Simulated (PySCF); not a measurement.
# One shape, several levels: InF (SMILES [F][In])

Wanted: a comparison of 6 runs (HF/3-21G, BHLYP/def2-TZVPP, CAM-B3LYP/def2-TZVPP, M06-2X/def2-TZVPP, M06-L/def2-TZVPP, PBE0/def2-TZVPP) of InF. Input form: a Python script.

The results are computed with PySCF 2.14.0.

2 further runs of the same task are left out: 2 set aside as unsound or not needed.

## 1. The molecule

The species is InF (2 atoms), meant as a singlet with charge 0. As SMILES, `[F][In]`. The F1–In2 distance was set to 2.633 Å, away from the relaxed value.

Bond lengths: F1–In2 2.633 Å.

## 2. The energy at HF/3-21G (run 1)

input.xyz reads:

```xyz
2
FIn
F      0.000000     0.000000    -0.607610
In     0.000000     0.000000     2.025490
```

input.py reads:

```python
from pyscf import gto, scf

mol = gto.M(
    atom='input.xyz',
    verbose=4,
    basis='3-21g',
    max_memory=1860,
)

mf = scf.RHF(mol)
mf.conv_tol = 1e-10
mf.kernel()
if not mf.converged:
    mf = mf.newton().run(mf.mo_coeff, mf.mo_occ)

energy = mf.e_tot
print('E(%s) = %.9f' % ('HF', energy))
```

Run with:

```sh
$ OMP_NUM_THREADS=1 python input.py
```

What it wrote:

```text
PySCF version 2.14.0

[INPUT] num. atoms = 2
[INPUT] num. electrons = 58
[INPUT] charge = 0
[INPUT] spin (= nelec alpha-beta = 2S) = 0
[INPUT] symmetry False subgroup None
[INPUT] Mole.unit = angstrom
[INPUT] Symbol           X                Y                Z      unit          X                Y                Z       unit  Magmom
[INPUT]  1 F      0.000000000000   0.000000000000  -0.607610000000 AA    0.000000000000   0.000000000000  -1.148216490547 Bohr   0.0
[INPUT]  2 In     0.000000000000   0.000000000000   2.025490000000 AA    0.000000000000   0.000000000000   3.827621368045 Bohr   0.0

nuclear repulsion = 88.6282898544378
number of shells = 18
number of NR pGTOs = 96
number of NR cGTOs = 40
basis = 3-21g
ecp = {}

******** <class 'pyscf.scf.hf.RHF'> ********
method = RHF
initial guess = minao
damping factor = 0
level_shift factor = 0
DIIS = <class 'pyscf.scf.diis.CDIIS'>
diis_start_cycle = 1
diis_space = 8
diis_damp = 0
SCF conv_tol = 1e-10
SCF conv_tol_grad = None
SCF max_cycles = 50
direct_scf = True
direct_scf_tol = 1e-13
Set gradient conv threshold to 1e-05
Initial guess from minao.
init E= -5801.22210752062
  HOMO = -0.375453014489663  LUMO = -0.0208329073014524  gap/eV = 9.64970
cycle= 1 E= -5813.49356042555  delta_E= -12.3  |g|= 0.729  |ddm|= 0.877
  HOMO = -0.135497897343559  LUMO = 0.00245641002998012  gap/eV = 3.75393
cycle= 2 E= -5813.48955360236  delta_E= 0.00401  |g|= 0.781  |ddm|= 1.07
  HOMO = -0.335270610958511  LUMO = 0.00621065894249159  gap/eV = 9.29218
cycle= 3 E= -5813.59911183643  delta_E= -0.11  |g|= 0.0651  |ddm|= 0.56
  HOMO = -0.330876662366362  LUMO = 0.00575134784128894  gap/eV = 9.16011
cycle= 4 E= -5813.60125763952  delta_E= -0.00215  |g|= 0.0188  |ddm|= 0.0973
  HOMO = -0.32839204749143  LUMO = 0.00702000836413054  gap/eV = 9.12703
cycle= 5 E= -5813.60180239877  delta_E= -0.000545  |g|= 0.00636  |ddm|= 0.0649
  HOMO = -0.326724748688707  LUMO = 0.00699125511996561  gap/eV = 9.08088
cycle= 6 E= -5813.60187026354  delta_E= -6.79e-05  |g|= 0.0012  |ddm|= 0.0268
  HOMO = -0.326326858633186  LUMO = 0.00710016902643071  gap/eV = 9.07301
cycle= 7 E= -5813.601871832  delta_E= -1.57e-06  |g|= 0.000209  |ddm|= 0.00418
  HOMO = -0.326365914045157  LUMO = 0.00711891984658267  gap/eV = 9.07458
cycle= 8 E= -5813.60187184402  delta_E= -1.2e-08  |g|= 1.62e-05  |ddm|= 0.000306
  HOMO = -0.326368107526376  LUMO = 0.0071169895207645  gap/eV = 9.07459
cycle= 9 E= -5813.60187184452  delta_E= -5.04e-10  |g|= 3.69e-06  |ddm|= 8.13e-05
  HOMO = -0.326367875394529  LUMO = 0.00711682332219862  gap/eV = 9.07458
cycle= 10 E= -5813.60187184452  delta_E= -3.64e-12  |g|= 5.85e-07  |ddm|= 4.53e-06
  HOMO = -0.32636802817042  LUMO = 0.00711684121567032  gap/eV = 9.07459
Extra cycle  E= -5813.60187184452  delta_E= 1.82e-12  |g|= 3.95e-07  |ddm|= 7.4e-07
converged SCF energy = -5813.60187184452
E(HF) = -5813.601871845
```

Run time: 2.4 s. Hardware: 1 thread of Intel Xeon at 2.50GHz (Skylake/Cascade Lake), shared host; peak memory 0.12 GiB.

## 3. A single-point energy at BHLYP/def2-TZVPP (core potential) (run 2)

input.py reads:

```python
from pyscf import gto, dft

mol = gto.Mole()
mol.atom = 'F 0.000000 0.000000 -0.607610; In 0.000000 0.000000 2.025490'
mol.basis = 'def2-tzvpp'
mol.ecp = {'In': 'def2-svp'}
mol.verbose = 4
mol.spin = 0
mol.max_memory = 1860
mol.build()

myscf = dft.RKS(mol)
myscf.xc = 'bhandhlyp'
myscf.grids.level = 5
myscf.conv_tol = 1e-10
myscf.kernel()
if not myscf.converged:
    myscf = myscf.newton().run(myscf.mo_coeff, myscf.mo_occ)

e_final = myscf.e_tot
print('E(%s) = %.9f' % ('BHLYP', e_final))
```

Run with:

```sh
$ OMP_NUM_THREADS=1 python input.py
```

What it wrote:

```text
PySCF version 2.14.0

[INPUT] num. atoms = 2
[INPUT] num. electrons = 30
[INPUT] charge = 0
[INPUT] spin (= nelec alpha-beta = 2S) = 0
[INPUT] symmetry False subgroup None
[INPUT] Mole.unit = angstrom
[INPUT] Symbol           X                Y                Z      unit          X                Y                Z       unit  Magmom
[INPUT]  1 F      0.000000000000   0.000000000000  -0.607610000000 AA    0.000000000000   0.000000000000  -1.148216490547 Bohr   0.0
[INPUT]  2 In     0.000000000000   0.000000000000   2.025490000000 AA    0.000000000000   0.000000000000   3.827621368045 Bohr   0.0

nuclear repulsion = 37.983552794759
number of shells = 27
number of NR pGTOs = 137
number of NR cGTOs = 81
basis = def2-tzvpp
ecp = {'In': 'def2-svp'}

[... 57 lines left out ...]
converged SCF energy = -289.91862949283
E(BHLYP) = -289.918629493
```

It took 20 s on 1 thread of Intel Xeon at 2.50GHz (Skylake/Cascade Lake), shared host; peak memory 0.37 GiB.

Runs 3 to 5 aren't shown in full; the table further down has their settings and results.

## 4. The energy at PBE0/def2-TZVPP (core potential) (run 6)

input.xyz is that of step 2.

job.py reads:

```python
from pyscf import gto, dft

molecule = gto.Mole()
molecule.atom = 'input.xyz'
molecule.max_memory = 1860
molecule.basis = 'def2-tzvpp'
molecule.ecp = {'In': 'def2-svp'}
molecule.verbose = 3
molecule.spin = 0
molecule.build()

mf = dft.RKS(molecule, xc='pbe0')
mf.conv_tol = 1e-10
mf.grids.level = 5
mf.kernel()
if not mf.converged:
    mf = mf.newton().run(mf.mo_coeff, mf.mo_occ)

e_tot = mf.e_tot
print('E(%s) = %.9f' % ('PBE0', e_tot))
```

Run with:

```sh
$ OMP_NUM_THREADS=1 python job.py
```

What it wrote:

```text
converged SCF energy = -289.938230310991
E(PBE0) = -289.938230311
```

Wall time 23 s (1 thread of Intel Xeon at 2.50GHz (Skylake/Cascade Lake), shared host); peak memory 0.37 GiB.

## 5. Overview of the runs

| run | level | core potential | integration grid | energy (Eh) | dipole moment (D) | HOMO energy (eV) | LUMO energy (eV) | wall time |
| --- | --- | --- | --- | --- | --- | --- | --- | --- |
| 1 | HF/3-21G | – | – | -5813.601872 | 5.90 | -8.88 | 0.19 | 2.4 s |
| 2 | BHLYP/def2-TZVPP (core potential) | def2-svp | 5 | -289.918629 | 7.72 | -8.56 | -1.84 | 20 s |
| 3 | CAM-B3LYP/def2-TZVPP (core potential) | def2-svp | 5 | -289.993232 | 7.42 | -8.57 | -1.61 | 36 s |
| 4 | M06-2X/def2-TZVPP (core potential) | def2-svp | 5 | -289.929627 | 7.96 | -8.55 | -1.76 | 33 s |
| 5 | M06-L/def2-TZVPP (core potential) | def2-svp | 5 | -290.166154 | 6.93 | -5.68 | -2.74 | 43 s |
| 6 | PBE0/def2-TZVPP (core potential) | def2-svp | 5 | -289.938230 | 7.24 | -7.10 | -2.38 | 23 s |

## 6. Summary of results

```
            quantity          value
 run 6: total energy  -289.93823 Eh
run 6: dipole moment         7.24 D
  run 6: HOMO energy       -7.10 eV
  run 6: LUMO energy       -2.38 eV
run 6: HOMO–LUMO gap        4.72 eV
```

What this shows: The dipole moment (its size) runs from 5.90 D (HF/3-21G) to 7.96 D (M06-2X/def2-TZVPP). The two ends differ in method and basis and core potential. The HOMO–LUMO gap runs from 2.94 eV (M06-L/def2-TZVPP) to 9.07 eV (HF/3-21G). Totals of different functionals can't be ranked against each other. Some runs of one species differ in core potentials or relativity; totals across that change don't compare. In run 1 relativity is left out where basis or elements ask for it. All runs together took 2.6 min, the longest 43 s.
